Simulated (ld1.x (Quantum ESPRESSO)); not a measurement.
# Potentials for Hf that differ in a few settings, part 2 of 2

One potential is built and tested. Then a few of its settings are changed, to learn what that costs or gains.

ld1.x (Quantum ESPRESSO) 7.5; first potential PBE, scalar-relativistic. Earlier steps stand in the parts before.

## Step 5: Cutoff and ghost test in a Bessel basis

A separate test, outside the generator: the pseudo-atom's Hamiltonian at the reference potential is diagonalised in spherical Bessel functions j_l(qr) that vanish at 20 bohr, with q² up to the cutoff.

All-electron valence levels (Ry): 6p -0.0939, 5d -0.1460, 4f -1.1368, 6s -0.3482. The lowest levels of each channel (Ry) by cutoff; the last column sums, over occupied levels, occupation times the distance from the level at 400 Ry. A positive value at high cutoff is not a bound level.

```tsv
cutoff (Ry)	p #1	p #2	d #1	f #1	s #1	Σ f·Δε (mRy)
8	-25.7607	-0.0891	-0.0255	0.0959	-0.3094	17633.1
15	-33.4217	-0.0938	-0.1268	0.0959	-0.3332	17305.2
25	-45.8703	-0.0939	-0.1459	0.0959	-0.3449	17236.2
40	-47.1395	-0.0939	-0.1460	0.0959	-0.3454	17235.4
55	-47.3979	-0.0939	-0.1460	0.0959	-0.3474	17233.4
90	-47.7166	-0.0939	-0.1460	0.0959	-0.3480	17232.7
120	-47.8801	-0.0939	-0.1460	0.0959	-0.3481	17232.7
180	-47.9144	-0.0939	-0.1460	0.0959	-0.3481	17232.6
260	-47.9226	-0.0939	-0.1460	-0.8739	-0.3482	3656.2
400	-47.9239	-0.0939	-0.1460	-1.1350	-0.3482	0.0
```

The sum stays within 10 mRy only somewhere over 300 Ry and within 1 mRy only somewhere over 300 Ry. The sum leaves out empty levels, which can need more. Ghost test: ghost state, bound below the all-electron valence or empty levels of the same l: p at -652.0 eV.

## Step 6: Now with reference 4f14 5d2 6s0 6p0; waves 6p (bound, empty): rc 3.78 bohr; 5d (bound): rc 3.78 …

In full, the change is: reference 4f14 5d2 6s0 6p0; waves 6p (bound, empty): rc 3.78 bohr; 5d (bound): rc 3.78 bohr; 4f (bound): rc 1.26 bohr; 6s (bound, empty): rc 2.58 bohr.

Hf.in

```
 &input
   title='Hf', zed=72., rel=1, dft='PBE', iswitch=3,
   config='[Xe] 4f14 5d2 6s0 6p0',
   nld=4, rlderiv=4.10, eminld=-4.0, emaxld=5.0, deld=0.02
 /
 &inputp
   pseudotype=2, tm=.true., lloc=0,
   nlcc=.true., rcore=0.65,
   file_pseudopw='Hf.UPF', file_wfcaegen='ae.wfc', file_wfcncgen='nc.wfc', file_beta='beta', file_chi='chi'
 /
4
6P  2  1   0.00   0.00  3.78  3.78  0.0
5D  3  2   2.00   0.00  3.78  3.78  0.0
4F  4  3  14.00   0.00  1.26  1.26  0.0
6S  1  0   0.00   0.00  2.58  2.58  0.0
 &test
   configts(1)='4f14 5d2 6s0 6p0'
 /
```

Started as:

```sh
$ ld1.x < Hf.in > Hf.out
```

Output in Hf.out (without the banner and most projector matrices):

```text
     Program LD1 v.7.5
     --------------------------- All-electron run ----------------------------

     Hf
     scalar relativistic calculation

     atomic number is 72.00
     dft =PBE   lsd =0 sic =0 latt =0  beta=0.20 tr2=1.0E-14
     Exchange-correlation= PBE
                           (   1   4   3   4   0   0   0)
     mesh =1271 r(mesh) =  99.31870 a.u. xmin = -7.00 dx = 0.01250
     1 Ry =  13.60569312 eV, c = 137.03599908

     n l     nl                  e(Ry)          e(Ha)          e(eV)
     1 0     1S 1( 2.00)     -4799.7287     -2399.8643    -65303.6354
     2 0     2S 1( 2.00)      -821.7558      -410.8779    -11180.5569
     2 1     2P 1( 6.00)      -721.6263      -360.8131     -9818.2258
     3 0     3S 1( 2.00)      -188.0958       -94.0479     -2559.1733
     3 1     3P 1( 6.00)      -158.1875       -79.0937     -2152.2499
     4 0     4S 1( 2.00)       -38.7809       -19.3904      -527.6408
     4 1     4P 1( 6.00)       -28.9710       -14.4855      -394.1699
     3 2     3D 1(10.00)      -122.8118       -61.4059     -1670.9397
     5 0     5S 1( 2.00)        -6.0330        -3.0165       -82.0825
     5 1     5P 1( 6.00)        -3.7209        -1.8604       -50.6249
     4 2     4D 1(10.00)       -16.2989        -8.1494      -221.7578
     4 3     4F 1(14.00)        -2.3453        -1.1727       -31.9098
     5 2     5D 1( 2.00)        -1.2277        -0.6139       -16.7042
     6 0     6S 1( 0.00)        -1.2863        -0.6431       -17.5005
     6 1     6P 1( 0.00)        -0.8833        -0.4416       -12.0175

     final scf error:  9.8E-15 reached in  32 iterations

     Etot =  -30154.814543 Ry,  -15077.407272 Ha, -410277.152854 eV

     Ekin =   33044.944289 Ry,   16522.472144 Ha,  449599.371259 eV
     Encl =  -74319.241712 Ry,  -37159.620856 Ha,-1011164.795862 eV
     Eh   =   11733.957516 Ry,    5866.978758 Ha,  159648.625077 eV
     Exc  =    -614.474636 Ry,    -307.237318 Ha,   -8360.353327 eV

     normalization and overlap integrals

     s(1S/1S) =  1.000000  <r> =   0.0190  <r2> =    0.0005  r(max) =   0.0120
     s(2S/2S) =  1.000000  <r> =   0.0804  <r2> =    0.0076  r(max) =   0.0679
     s(2P/2P) =  1.000000  <r> =   0.0717  <r2> =    0.0063  r(max) =   0.0556
     s(3S/3S) =  1.000000  <r> =   0.2086  <r2> =    0.0498  r(max) =   0.1917
     s(3P/3P) =  1.000000  <r> =   0.2085  <r2> =    0.0504  r(max) =   0.1893
     s(4S/4S) =  1.000000  <r> =   0.4682  <r2> =    0.2475  r(max) =   0.4375
     s(4P/4P) =  1.000000  <r> =   0.4976  <r2> =    0.2818  r(max) =   0.4599
     s(3D/3D) =  1.000000  <r> =   0.1890  <r2> =    0.0419  r(max) =   0.1550
     s(5S/5S) =  1.000000  <r> =   1.1348  <r2> =    1.4489  r(max) =   1.0109
     s(5P/5P) =  1.000000  <r> =   1.3380  <r2> =    2.0332  r(max) =   1.1599
     s(4D/4D) =  1.000000  <r> =   0.5351  <r2> =    0.3323  r(max) =   0.4716
     s(4F/4F) =  1.000000  <r> =   0.6764  <r2> =    0.5923  r(max) =   0.4542
     s(5D/5D) =  1.000000  <r> =   2.1161  <r2> =    5.2847  r(max) =   1.6460
     s(6S/6S) =  1.000000  <r> =   3.0040  <r2> =   10.1069  r(max) =   2.6800
     s(6P/6P) =  1.000000  <r> =   3.7602  <r2> =   15.8319  r(max) =   3.3563

     ------------------------ End of All-electron run ------------------------

     --------------------- Generating NC pseudopotential ---------------------

      Generating local pot.: lloc=0, matching radius rcloc =   2.5800

      Computing core charge for nlcc:

       r > 0.65 : true rho core
       r < 0.65 : rho core = a sin(br)/r    a=  69.15  b=   3.92

      Integrated core pseudo-charge :  23.39

      Wfc   6P  rcut= 3.756  Using Troullier-Martins method

      Wfc   5D  rcut= 3.756  Using Troullier-Martins method

      Wfc   4F  rcut= 1.250  Using Troullier-Martins method

     ------------------- End of pseudopotential generation -------------------

     [... the all-electron block is printed once more ...]


     Computing logarithmic derivative in   4.12515
     Computing logarithmic derivative in   4.12515
     Computing the partial wave expansion
       no projector for channel:   0
     R is outside the sphere for l=    1 j= 0.00
     R is outside the sphere for l=    2 j= 0.00
     R is outside the sphere for l=    3 j= 0.00

     ---------------------- Testing the pseudopotential ----------------------

     Hf
     scalar relativistic calculation

     atomic number is 72.00   valence charge is 18.00
     dft =PBE   lsd =0 sic =0 latt =0  beta=0.20 tr2=1.0E-14
     mesh =1271 r(mesh) =  99.31870 xmin = -7.00 dx = 0.01250

     n l     nl             e AE (Ry)        e PS (Ry)    De AE-PS (Ry)
     4 3     4F   1(14.00)       -2.34532       -2.34533        0.00000
     3 2     5D   1( 2.00)       -1.22774       -1.22774        0.00000
     1 0     6S   1( 0.00)       -1.28626       -1.28627        0.00000
     2 1     6P   1( 0.00)       -0.88327       -0.88327        0.00000

     eps = 4.0E-15  iter =  8

     Etot =  -30154.814543 Ry,  -15077.407272 Ha, -410277.152854 eV
     Etotps =  -367.015053 Ry,    -183.507526 Ha,   -4993.494182 eV

     Ekin =     573.300365 Ry,     286.650183 Ha,    7800.148834 eV
     Encl =    -479.952523 Ry,    -239.976262 Ha,   -6530.086743 eV
     Ehrt =     275.922355 Ry,     137.961178 Ha,    3754.114894 eV
     Ecxc =    -114.104083 Ry,     -57.052041 Ha,   -1552.465132 eV
     (Ecc =     -60.376973 Ry,     -30.188486 Ha,    -821.470566 eV)
     Epseu=    -622.181168 Ry,    -311.090584 Ha,   -8465.206036 eV

     ---------------------- End of pseudopotential test ----------------------
```

Wall time 1.9 s (1 thread, shared host). This counts the later configuration tests of the new file too.

The new file went through the configuration test as well (its log is not shown).

Hf.test.in

```
 &input
   title='Hf', zed=72., rel=1, dft='PBE', iswitch=2,
   config='[Xe] 4f14 5d2 6s0 6p0'
 /
 &test
   file_pseudo='Hf.UPF', nconf=8,
   configts(1)='4f14 5d2 6s0 6p0',
   configts(2)='4f14 5d2 6s2 6p0',
   configts(3)='4f14 5d2 6s1 6p0',
   configts(4)='4f14 5d1 6s0 6p0',
   configts(5)='4f14 5d1 6s2 6p1',
   configts(6)='4f14 5d2 6s0 6p1',
   configts(7)='4f14 5d0 6s0 6p0',
   configts(8)='4f14 5d3 6s0 6p0'
 /
```

2 tests gave no usable energy difference (4f14 5d1 6s0 6p0; 4f14 5d0 6s0 6p0).

Excitation and ionisation energies from 4f14 5d2 6s0 6p0, with the error of the potential.

| valence configuration | charge | ΔE all-electron (eV) | error AE − PS (meV) |
| --- | --- | --- | --- |
| 4f14 5d2 6s2 6p0 | 0 | -22.156 | -57 |
| 4f14 5d2 6s1 6p0 | +1 | -14.180 | -23 |
| 4f14 5d1 6s2 6p1 | 0 | -20.194 | -48 |
| 4f14 5d2 6s0 6p1 | +1 | -9.501 | -5.6 |
| 4f14 5d3 6s0 6p0 | +1 | -12.166 | -32 |

With this change the loose cutoff goes from over 300 Ry to 300 Ry, the largest error in the tests that it solved is -57 meV (4f14 5d2 6s2 6p0) and the bound ghost is gone.

## Step 7: All runs side by side

What follows sums up all 2 parts.

Cutoffs, loose and tight: the cutoffs (Ry, on a coarse ladder) from which the occupation-weighted sum of valence levels, in a spherical-Bessel basis at the reference potential, stays within 10 and 1 mRy of its value at 400 Ry; empty and scattering waves don't count. Test errors are all-electron less pseudo; runs with another core, reference, functional or relativity have tests of their own. The phase difference is the largest within 1 Ry of zero, over the channels with partial waves.

| change | outcome | cutoff, loose | cutoff, tight | bound ghosts | largest test error (meV) | phase difference near zero (rad) |
| --- | --- | --- | --- | --- | --- | --- |
| first potential | generated | over 300 Ry | over 300 Ry | p | -68 (4 tests unsolved) | 3.045 |
| reference 4f14 5d2 6s0 6p0; waves 6p (bound, empty): rc 3.78 bohr; 5d (bound): rc 3.78 bohr; 4f (bound): rc 1.26 bohr; 6s (bound, empty): rc 2.58 bohr | generated | 300 Ry | over 300 Ry | none | -57 (2 tests unsolved) | 0.419 |

What this shows: 1 of the 2 potentials written has a bound ghost.

The first potential by itself. It has a bound ghost (p), a state that the atom doesn't have, and that rules the file out. By total energies transferability is fair where solved: the largest error is 68 meV on 19.6 eV, for 4f14 5d2 6s0 6p0. Freezing the core accounts for most of it. Of the tests 4 gave no usable energy difference, which is a warning in itself.
